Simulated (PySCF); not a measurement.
# C₅H₇B: core binding energies at several levels of theory, part 3 of 4

PySCF 2.14.0. Atoms count from 0. Earlier steps stand in the parts before.

### Step 6. Core-electron binding energies: HF, X2C

Job settings and geometry (Å):

```
{"job": {"kind": "xps", "xc": "HF"}, "charge": 0, "multiplicity": 1}
B      2.093112    -0.901690     0.666876
C      1.216584     0.144357    -0.075002
C      1.843922     1.143556    -0.746364
C     -0.210377     0.050597    -0.045300
C     -1.419407    -0.065648     0.005590
C     -2.864234    -0.198797     0.067490
H      1.599913    -1.818600     1.277717
H      3.296034    -0.781797     0.621274
H      2.935719     1.197888    -0.755883
H      1.294379     1.916784    -1.293868
H     -3.351701     0.311836    -0.777793
H     -3.260650     0.240427     0.997034
H     -3.168000    -1.257304     0.044992
```

With the program's defaults for keys left out, this is: delta-SCF UKS HF, pcX-2 on the ionised atom, pcseg-1 elsewhere, spin-free X2C.

The log of the run:

```text
ground state, core basis on atom 0 (B), 150 functions
  cycle   1  E = -217.96157871  |g| = 4.33e-01
  cycle   2  E = -218.03430335  |g| = 1.45e-01
  cycle   3  E = -218.04102515  |g| = 5.82e-02
  cycle   4  E = -218.04215041  |g| = 1.22e-02
  cycle   5  E = -218.04219466  |g| = 4.52e-03
  cycle   6  E = -218.04220194  |g| = 1.31e-03
  cycle   7  E = -218.04220272  |g| = 3.87e-04
  E(ground) = -218.04220272 Eh
hole in B 1s of atom 0
  cycle   1  E = -210.43502858  |g| = 1.14e+00
  cycle   2  E = -210.53042699  |g| = 7.70e-01
  cycle   3  E = -210.81546841  |g| = 2.23e-01
  cycle   4  E = -210.84431491  |g| = 3.88e-02
  cycle   5  E = -210.84710108  |g| = 2.41e-02
  cycle   6  E = -210.84934144  |g| = 2.11e-02
  cycle   7  E = -210.85105193  |g| = 2.17e-02
  cycle   8  E = -210.85117236  |g| = 2.18e-02
  cycle   9  E = -210.84655040  |g| = 1.70e-02
  cycle  10  E = -210.84370621  |g| = 1.96e-02
  cycle  11  E = -210.84364179  |g| = 1.29e-02
  cycle  12  E = -210.84382329  |g| = 4.29e-03
  cycle  13  E = -210.84388554  |g| = 4.62e-03
  cycle  14  E = -210.84391098  |g| = 2.17e-03
  cycle  15  E = -210.84391147  |g| = 2.53e-03
  cycle  16  E = -210.84392820  |g| = 1.64e-03
  cycle  17  E = -210.84394530  |g| = 1.35e-03
  cycle  18  E = -210.84396762  |g| = 1.12e-03
  cycle  19  E = -210.84398570  |g| = 9.35e-04
  cycle  20  E = -210.84399789  |g| = 5.77e-04
  cycle  21  E = -210.84400330  |g| = 2.97e-04
  E(ion) = -210.84400330 Eh   <S^2> = 0.8377   hole on atom = 1.000   binding energy = 195.873 eV
ground state, core basis on atom 1 (C), 150 functions
  cycle   1  E = -218.05297353  |g| = 2.86e-02
  cycle   2  E = -218.05307746  |g| = 6.10e-03
  cycle   3  E = -218.05308378  |g| = 4.56e-03
  cycle   4  E = -218.05308898  |g| = 5.89e-04
  cycle   5  E = -218.05308912  |g| = 1.92e-04
  E(ground) = -218.05308912 Eh
hole in C 1s of atom 1
  cycle   1  E = -206.80593529  |g| = 1.50e+00
  cycle   2  E = -207.08837798  |g| = 8.97e-01
  cycle   3  E = -207.36212689  |g| = 1.71e-01
  cycle   4  E = -207.37458718  |g| = 6.22e-02
  cycle   5  E = -207.37684789  |g| = 2.25e-02
  cycle   6  E = -207.37781678  |g| = 1.65e-02
  cycle   7  E = -207.37886024  |g| = 1.33e-02
  cycle   8  E = -207.38004070  |g| = 1.17e-02
  cycle   9  E = -207.38111467  |g| = 9.80e-03
  cycle  10  E = -207.38249984  |g| = 7.99e-03
  cycle  11  E = -207.38287970  |g| = 6.32e-03
  cycle  12  E = -207.38333197  |g| = 4.83e-03
  cycle  13  E = -207.38358385  |g| = 3.51e-03
  cycle  14  E = -207.38371021  |g| = 2.28e-03
  cycle  15  E = -207.38372136  |g| = 1.92e-03
  cycle  16  E = -207.38375675  |g| = 9.68e-04
  cycle  17  E = -207.38375925  |g| = 7.88e-04
  cycle  18  E = -207.38376209  |g| = 3.52e-04
  E(ion) = -207.38376209 Eh   <S^2> = 1.1836   hole on atom = 1.000   binding energy = 290.327 eV
ground state, core basis on atom 2 (C), 150 functions
  cycle   1  E = -218.05087957  |g| = 2.50e-02
  cycle   2  E = -218.05093528  |g| = 6.70e-03
  cycle   3  E = -218.05094374  |g| = 4.01e-03
  cycle   4  E = -218.05094750  |g| = 6.03e-04
  cycle   5  E = -218.05094761  |g| = 2.60e-04
  E(ground) = -218.05094761 Eh
hole in C 1s of atom 2
  cycle   1  E = -206.77959532  |g| = 1.49e+00
  cycle   2  E = -207.04193971  |g| = 9.69e-01
  cycle   3  E = -207.36880985  |g| = 1.34e-01
  cycle   4  E = -207.37995746  |g| = 4.38e-02
  cycle   5  E = -207.38192468  |g| = 2.74e-02
  cycle   6  E = -207.38343525  |g| = 1.90e-02
  cycle   7  E = -207.38459677  |g| = 1.43e-02
  cycle   8  E = -207.38562970  |g| = 1.22e-02
  cycle   9  E = -207.38696855  |g| = 9.94e-03
  cycle  10  E = -207.38804023  |g| = 7.28e-03
  cycle  11  E = -207.38859361  |g| = 5.68e-03
  cycle  12  E = -207.38892794  |g| = 4.12e-03
  cycle  13  E = -207.38910507  |g| = 2.71e-03
  cycle  14  E = -207.38916509  |g| = 1.84e-03
  cycle  15  E = -207.38919852  |g| = 1.03e-03
  cycle  16  E = -207.38920742  |g| = 5.15e-04
  cycle  17  E = -207.38920891  |g| = 3.18e-04
  E(ion) = -207.38920891 Eh   <S^2> = 1.1872   hole on atom = 1.000   binding energy = 290.121 eV
ground state, core basis on atom 3 (C), 150 functions
  cycle   1  E = -218.05615825  |g| = 3.30e-02
  cycle   2  E = -218.05630368  |g| = 7.68e-03
  cycle   3  E = -218.05631582  |g| = 4.89e-03
  cycle   4  E = -218.05632166  |g| = 7.86e-04
  cycle   5  E = -218.05632188  |g| = 3.40e-04
  E(ground) = -218.05632188 Eh
hole in C 1s of atom 3
  cycle   1  E = -206.83005915  |g| = 1.50e+00
  cycle   2  E = -207.04683484  |g| = 9.94e-01
  cycle   3  E = -207.37686615  |g| = 2.22e-01
  cycle   4  E = -207.39764504  |g| = 6.10e-02
  cycle   5  E = -207.40022314  |g| = 2.70e-02
  cycle   6  E = -207.40207135  |g| = 2.44e-02
  cycle   7  E = -207.40499328  |g| = 2.18e-02
  cycle   8  E = -207.41024116  |g| = 1.62e-02
  cycle   9  E = -207.41217308  |g| = 1.00e-02
  cycle  10  E = -207.41257785  |g| = 9.23e-03
  cycle  11  E = -207.41317099  |g| = 8.04e-03
  cycle  12  E = -207.41408643  |g| = 5.46e-03
  cycle  13  E = -207.41433198  |g| = 5.76e-03
  cycle  14  E = -207.41430160  |g| = 3.82e-03
  cycle  15  E = -207.41443494  |g| = 1.51e-03
  cycle  16  E = -207.41444908  |g| = 2.71e-04
  E(ion) = -207.41444908 Eh   <S^2> = 1.4019   hole on atom = 1.000   binding energy = 289.580 eV
ground state, core basis on atom 4 (C), 150 functions
  cycle   1  E = -218.05654014  |g| = 2.77e-02
  cycle   2  E = -218.05660855  |g| = 1.14e-02
  cycle   3  E = -218.05663282  |g| = 5.88e-03
  cycle   4  E = -218.05664095  |g| = 3.59e-04
  E(ground) = -218.05664095 Eh
hole in C 1s of atom 4
  cycle   1  E = -206.82512612  |g| = 1.50e+00
  cycle   2  E = -207.03830092  |g| = 1.01e+00
  cycle   3  E = -207.38418783  |g| = 2.08e-01
  cycle   4  E = -207.40312871  |g| = 6.19e-02
  cycle   5  E = -207.40583803  |g| = 2.82e-02
  cycle   6  E = -207.40763325  |g| = 2.44e-02
  cycle   7  E = -207.41005227  |g| = 2.16e-02
  cycle   8  E = -207.41439317  |g| = 1.62e-02
  cycle   9  E = -207.41662199  |g| = 8.00e-03
  cycle  10  E = -207.41670458  |g| = 7.50e-03
  cycle  11  E = -207.41701245  |g| = 5.86e-03
  cycle  12  E = -207.41736987  |g| = 4.96e-03
  cycle  13  E = -207.41774058  |g| = 3.35e-03
  cycle  14  E = -207.41774542  |g| = 2.15e-03
  cycle  15  E = -207.41777766  |g| = 5.28e-04
  cycle  16  E = -207.41777849  |g| = 3.32e-04
  E(ion) = -207.41777849 Eh   <S^2> = 1.3135   hole on atom = 1.000   binding energy = 289.498 eV
ground state, core basis on atom 5 (C), 150 functions
  cycle   1  E = -218.04983775  |g| = 2.41e-02
  cycle   2  E = -218.04988866  |g| = 4.82e-03
  cycle   3  E = -218.04989365  |g| = 2.96e-03
  cycle   4  E = -218.04989569  |g| = 6.08e-04
  cycle   5  E = -218.04989582  |g| = 2.66e-04
  E(ground) = -218.04989582 Eh
hole in C 1s of atom 5
  cycle   1  E = -206.79493126  |g| = 1.49e+00
  cycle   2  E = -207.15291827  |g| = 7.35e-01
  cycle   3  E = -207.33142282  |g| = 1.38e-01
  cycle   4  E = -207.33874905  |g| = 5.99e-02
  cycle   5  E = -207.34062138  |g| = 1.71e-02
  cycle   6  E = -207.34110302  |g| = 9.97e-03
  cycle   7  E = -207.34135390  |g| = 4.62e-03
  cycle   8  E = -207.34142040  |g| = 2.91e-03
  cycle   9  E = -207.34144923  |g| = 2.63e-03
  cycle  10  E = -207.34147678  |g| = 2.54e-03
[... 30 cycles left out ...]
  cycle  41  E = -207.34109694  |g| = 3.12e-03
  cycle  42  E = -207.34115572  |g| = 3.33e-03
  cycle  43  E = -207.34115584  |g| = 3.33e-03
  cycle  44  E = -207.34111378  |g| = 3.45e-03
  cycle  45  E = -207.34115145  |g| = 3.50e-03
  cycle  46  E = -207.34117243  |g| = 3.53e-03
  cycle  47  E = -207.34098271  |g| = 4.31e-03
  cycle  48  E = -207.34113296  |g| = 3.07e-03
  cycle  49  E = -207.34120413  |g| = 2.84e-03
  cycle  50  E = -207.34146418  |g| = 3.93e-03
hole again with damping 0.5
  cycle   1  E = -206.79493126  |g| = 1.49e+00
  cycle   2  E = -207.15291827  |g| = 7.35e-01
  cycle   3  E = -207.33305072  |g| = 1.36e-01
  cycle   4  E = -207.33914507  |g| = 4.75e-02
  cycle   5  E = -207.33999001  |g| = 2.82e-02
  cycle   6  E = -207.34068275  |g| = 1.65e-02
  cycle   7  E = -207.34106547  |g| = 1.07e-02
  cycle   8  E = -207.34137592  |g| = 4.07e-03
  cycle   9  E = -207.34142266  |g| = 3.15e-03
  cycle  10  E = -207.34144771  |g| = 2.65e-03
[... 60 cycles left out ...]
  cycle  71  E = -207.33992820  |g| = 1.09e-02
  cycle  72  E = -207.34110043  |g| = 2.92e-03
  cycle  73  E = -207.34101429  |g| = 3.16e-03
  cycle  74  E = -207.34106908  |g| = 3.09e-03
  cycle  75  E = -207.34106730  |g| = 3.04e-03
  cycle  76  E = -207.34106383  |g| = 3.04e-03
  cycle  77  E = -207.34106847  |g| = 3.01e-03
  cycle  78  E = -207.34106291  |g| = 3.03e-03
  cycle  79  E = -207.34107111  |g| = 3.05e-03
  cycle  80  E = -207.34103816  |g| = 3.07e-03
hole again, all orbitals by overlap
  cycle   1  E = -206.79493126  |g| = 1.49e+00
  cycle   2  E = -207.15291827  |g| = 7.35e-01
  cycle   3  E = -207.33305072  |g| = 1.36e-01
  cycle   4  E = -207.33914507  |g| = 4.75e-02
  cycle   5  E = -207.33999001  |g| = 2.82e-02
  cycle   6  E = -207.34068275  |g| = 1.65e-02
  cycle   7  E = -207.34106547  |g| = 1.07e-02
  cycle   8  E = -207.34137592  |g| = 4.07e-03
  cycle   9  E = -207.34142266  |g| = 3.15e-03
  cycle  10  E = -207.34144771  |g| = 2.65e-03
[... 60 cycles left out ...]
  cycle  71  E = -207.33992820  |g| = 1.09e-02
  cycle  72  E = -207.34110043  |g| = 2.92e-03
  cycle  73  E = -207.34101429  |g| = 3.16e-03
  cycle  74  E = -207.34106908  |g| = 3.09e-03
  cycle  75  E = -207.34106730  |g| = 3.04e-03
  cycle  76  E = -207.34106383  |g| = 3.04e-03
  cycle  77  E = -207.34106847  |g| = 3.01e-03
  cycle  78  E = -207.34106291  |g| = 3.03e-03
  cycle  79  E = -207.34107111  |g| = 3.05e-03
  cycle  80  E = -207.34103816  |g| = 3.07e-03
  E(ion) = -207.34103816 Eh   <S^2> = 0.9201   hole on atom = 1.000   binding energy = 291.403 eV
```

Wall time 65 s (1 thread of Arm Neoverse V1, shared host); peak memory 0.57 GiB.

Why it failed: The run did not converge. Numbers from the part that failed are no properties of the molecule.

### Step 7. Core-electron binding energies: SCAN, X2C

Settings changed since step 6:

```diff
@@ -1,2 +1,2 @@
-{"job": {"kind": "xps", "xc": "HF"}, "charge": 0, "multiplicity": 1}
+{"job": {"kind": "xps", "basis": "pcX-1"}, "charge": 0, "multiplicity": 1}
 B      2.093112    -0.901690     0.666876
```

Method: delta-SCF UKS SCAN, pcX-1 on the ionised atom, pcseg-1 elsewhere, spin-free X2C.

The log of the run:

```text
ground state, core basis on atom 0 (B), 129 functions
  cycle   1  E = -219.34300142  |g| = 4.15e-01
  cycle   2  E = -219.32225877  |g| = 4.76e-01
  cycle   3  E = -219.38645667  |g| = 1.87e-01
  cycle   4  E = -219.39690928  |g| = 3.79e-02
  cycle   5  E = -219.39733407  |g| = 1.06e-02
  cycle   6  E = -219.39736742  |g| = 3.21e-03
  cycle   7  E = -219.39736701  |g| = 2.81e-03
  cycle   8  E = -219.39736880  |g| = 1.16e-03
  cycle   9  E = -219.39736992  |g| = 2.25e-04
  E(ground) = -219.40842528 Eh
hole in B 1s of atom 0
  cycle   1  E = -211.78925550  |g| = 1.15e+00
  cycle   2  E = -210.06631016  |g| = 1.90e+00
  cycle   3  E = -211.98899818  |g| = 5.59e-01
  cycle   4  E = -212.03423872  |g| = 5.02e-01
  cycle   5  E = -212.20820236  |g| = 1.38e-01
  cycle   6  E = -212.21837148  |g| = 1.10e-01
  cycle   7  E = -212.22439037  |g| = 6.44e-02
  cycle   8  E = -212.22761155  |g| = 2.44e-02
  cycle   9  E = -212.22849143  |g| = 1.29e-02
  cycle  10  E = -212.22860040  |g| = 6.81e-03
  cycle  11  E = -212.22862966  |g| = 4.22e-03
  cycle  12  E = -212.22863665  |g| = 3.39e-03
  cycle  13  E = -212.22864611  |g| = 9.57e-04
  cycle  14  E = -212.22864775  |g| = 5.72e-04
  cycle  15  E = -212.22864840  |g| = 2.78e-04
  E(ion) = -212.23909944 Eh   <S^2> = 1.4174   hole on atom = 1.000   binding energy = 195.087 eV
ground state, core basis on atom 1 (C), 129 functions
  cycle   1  E = -219.40019814  |g| = 3.13e-02
  cycle   2  E = -219.39981212  |g| = 4.74e-02
  cycle   3  E = -219.40033658  |g| = 1.26e-02
  cycle   4  E = -219.40037717  |g| = 6.01e-03
  cycle   5  E = -219.40038827  |g| = 6.90e-04
  cycle   6  E = -219.40038847  |g| = 2.24e-04
  E(ground) = -219.41027257 Eh
hole in C 1s of atom 1
  cycle   1  E = -208.13825210  |g| = 1.51e+00
  cycle   2  E = -207.01097308  |g| = 2.02e+00
  cycle   3  E = -208.43063325  |g| = 7.09e-01
  cycle   4  E = -208.50897763  |g| = 5.71e-01
  cycle   5  E = -208.69254613  |g| = 1.77e-01
  cycle   6  E = -208.70390365  |g| = 1.20e-01
  cycle   7  E = -208.71349538  |g| = 1.93e-02
  cycle   8  E = -208.71383890  |g| = 9.73e-03
  cycle   9  E = -208.71404410  |g| = 7.38e-03
  cycle  10  E = -208.71428511  |g| = 7.33e-03
  cycle  11  E = -208.71451637  |g| = 6.99e-03
  cycle  12  E = -208.71478446  |g| = 5.32e-03
  cycle  13  E = -208.71485993  |g| = 1.82e-03
  cycle  14  E = -208.71486967  |g| = 9.99e-04
  cycle  15  E = -208.71487098  |g| = 1.04e-03
  cycle  16  E = -208.71487274  |g| = 4.74e-04
  E(ion) = -208.72319885 Eh   <S^2> = 0.9161   hole on atom = 1.000   binding energy = 290.810 eV
ground state, core basis on atom 2 (C), 129 functions
  cycle   1  E = -219.39904153  |g| = 5.22e-02
  cycle   2  E = -219.39576344  |g| = 1.18e-01
  cycle   3  E = -219.39966489  |g| = 1.24e-02
  cycle   4  E = -219.39970683  |g| = 6.63e-03
  cycle   5  E = -219.39971407  |g| = 4.46e-03
  cycle   6  E = -219.39972052  |g| = 6.30e-04
  cycle   7  E = -219.39971917  |g| = 9.90e-05
  E(ground) = -219.40914016 Eh
hole in C 1s of atom 2
  cycle   1  E = -208.12903354  |g| = 1.50e+00
  cycle   2  E = -206.73324313  |g| = 2.09e+00
  cycle   3  E = -208.44065502  |g| = 6.92e-01
  cycle   4  E = -208.49857482  |g| = 5.94e-01
  cycle   5  E = -208.71631380  |g| = 1.70e-01
  cycle   6  E = -208.72888898  |g| = 7.80e-02
  cycle   7  E = -208.73251927  |g| = 1.31e-02
  cycle   8  E = -208.73266977  |g| = 6.05e-03
  cycle   9  E = -208.73272366  |g| = 4.32e-03
  cycle  10  E = -208.73275887  |g| = 2.44e-03
  cycle  11  E = -208.73277949  |g| = 2.00e-03
  cycle  12  E = -208.73278527  |g| = 7.82e-04
  cycle  13  E = -208.73278576  |g| = 3.19e-04
  E(ion) = -208.74151422 Eh   <S^2> = 0.8266   hole on atom = 1.000   binding energy = 290.281 eV
ground state, core basis on atom 3 (C), 129 functions
  cycle   1  E = -219.40047713  |g| = 4.98e-02
  cycle   2  E = -219.39752386  |g| = 1.12e-01
  cycle   3  E = -219.40105970  |g| = 1.27e-02
  cycle   4  E = -219.40109367  |g| = 6.71e-03
  cycle   5  E = -219.40110069  |g| = 4.59e-03
  cycle   6  E = -219.40110727  |g| = 5.11e-04
  cycle   7  E = -219.40110692  |g| = 1.49e-04
  E(ground) = -219.41146711 Eh
hole in C 1s of atom 3
  cycle   1  E = -208.16564424  |g| = 1.51e+00
  cycle   2  E = -206.94611082  |g| = 2.06e+00
  cycle   3  E = -208.45770672  |g| = 7.62e-01
  cycle   4  E = -208.64701255  |g| = 4.19e-01
  cycle   5  E = -208.73199275  |g| = 1.31e-01
  cycle   6  E = -208.74114699  |g| = 4.81e-02
  cycle   7  E = -208.74242016  |g| = 2.21e-02
  cycle   8  E = -208.74286901  |g| = 9.97e-03
  cycle   9  E = -208.74312772  |g| = 6.54e-03
  cycle  10  E = -208.74330733  |g| = 3.68e-03
  cycle  11  E = -208.74334689  |g| = 2.33e-03
  cycle  12  E = -208.74336015  |g| = 1.00e-03
  cycle  13  E = -208.74336401  |g| = 6.58e-04
  cycle  14  E = -208.74336492  |g| = 4.47e-04
  E(ion) = -208.75228335 Eh   <S^2> = 0.8501   hole on atom = 1.000   binding energy = 290.051 eV
ground state, core basis on atom 4 (C), 129 functions
  cycle   1  E = -219.40024765  |g| = 6.68e-02
  cycle   2  E = -219.39226174  |g| = 1.86e-01
  cycle   3  E = -219.40127007  |g| = 1.19e-02
  cycle   4  E = -219.40130361  |g| = 5.55e-03
  cycle   5  E = -219.40131064  |g| = 3.35e-03
  cycle   6  E = -219.40131377  |g| = 4.43e-04
  E(ground) = -219.41151818 Eh
hole in C 1s of atom 4
  cycle   1  E = -208.15933782  |g| = 1.51e+00
  cycle   2  E = -206.54431042  |g| = 2.20e+00
  cycle   3  E = -208.49201412  |g| = 6.59e-01
  cycle   4  E = -208.64431592  |g| = 4.00e-01
  cycle   5  E = -208.73051732  |g| = 1.43e-01
  cycle   6  E = -208.74191142  |g| = 6.01e-02
  cycle   7  E = -208.74384058  |g| = 1.54e-02
  cycle   8  E = -208.74410993  |g| = 1.04e-02
  cycle   9  E = -208.74422279  |g| = 8.59e-03
  cycle  10  E = -208.74436855  |g| = 5.22e-03
  cycle  11  E = -208.74442415  |g| = 2.11e-03
  cycle  12  E = -208.74443398  |g| = 8.29e-04
  cycle  13  E = -208.74443655  |g| = 5.15e-04
  cycle  14  E = -208.74443725  |g| = 3.52e-04
  E(ion) = -208.75318434 Eh   <S^2> = 0.8490   hole on atom = 1.000   binding energy = 290.028 eV
ground state, core basis on atom 5 (C), 129 functions
  cycle   1  E = -219.39952401  |g| = 4.58e-02
  cycle   2  E = -219.39774241  |g| = 9.22e-02
  cycle   3  E = -219.39982792  |g| = 2.62e-02
  cycle   4  E = -219.40001214  |g| = 3.34e-03
  cycle   5  E = -219.40001557  |g| = 7.59e-04
  cycle   6  E = -219.40001550  |g| = 3.12e-04
  E(ground) = -219.40917680 Eh
hole in C 1s of atom 5
  cycle   1  E = -208.13304213  |g| = 1.50e+00
  cycle   2  E = -207.40354833  |g| = 1.78e+00
  cycle   3  E = -208.42934647  |g| = 6.85e-01
  cycle   4  E = -208.55198663  |g| = 5.00e-01
  cycle   5  E = -208.68488620  |g| = 5.50e-02
  cycle   6  E = -208.68570430  |g| = 3.24e-02
  cycle   7  E = -208.68619067  |g| = 1.54e-02
  cycle   8  E = -208.68634684  |g| = 5.33e-03
  cycle   9  E = -208.68637924  |g| = 2.51e-03
  cycle  10  E = -208.68639488  |g| = 1.95e-03
  cycle  11  E = -208.68640832  |g| = 1.38e-03
  cycle  12  E = -208.68641918  |g| = 1.11e-03
  cycle  13  E = -208.68642855  |g| = 8.04e-04
  cycle  14  E = -208.68643412  |g| = 5.01e-04
  cycle  15  E = -208.68643556  |g| = 2.96e-04
  E(ion) = -208.69509622 Eh   <S^2> = 0.7744   hole on atom = 1.000   binding energy = 291.545 eV
```

Run time: 34 s. Hardware: 1 thread of Arm Neoverse V1, shared host; peak memory 0.57 GiB.

Binding energies by hole, beside the orbital energy of the ground state; the difference holds orbital relaxation and, for a density functional, its self-interaction error:

```tsv
hole	stands for	environment	ΔSCF (eV)	−ε (eV)	⟨S²⟩
B1s on B0	B0	boron bonded to C, 2 H	195.09 (doubtful)	180.1	1.417
C1s on C1	C1	fully substituted alkene carbon	290.81 (doubtful)	274.1	0.916
C1s on C2	C2	terminal =CH2 carbon	290.28	274.3	0.827
C1s on C3	C3	alkyne carbon	290.05 (doubtful)	273.3	0.850
C1s on C4	C4	alkyne carbon	290.03	273.5	0.849
C1s on C5	C5	propargylic methyl carbon	291.54	274.2	0.774
```

Doubtful: the ion did not converge, its hole moved, or its ⟨S²⟩ is well above 0.75. Rows just under that mark are hardly safer.

[end of part 3 of 4]
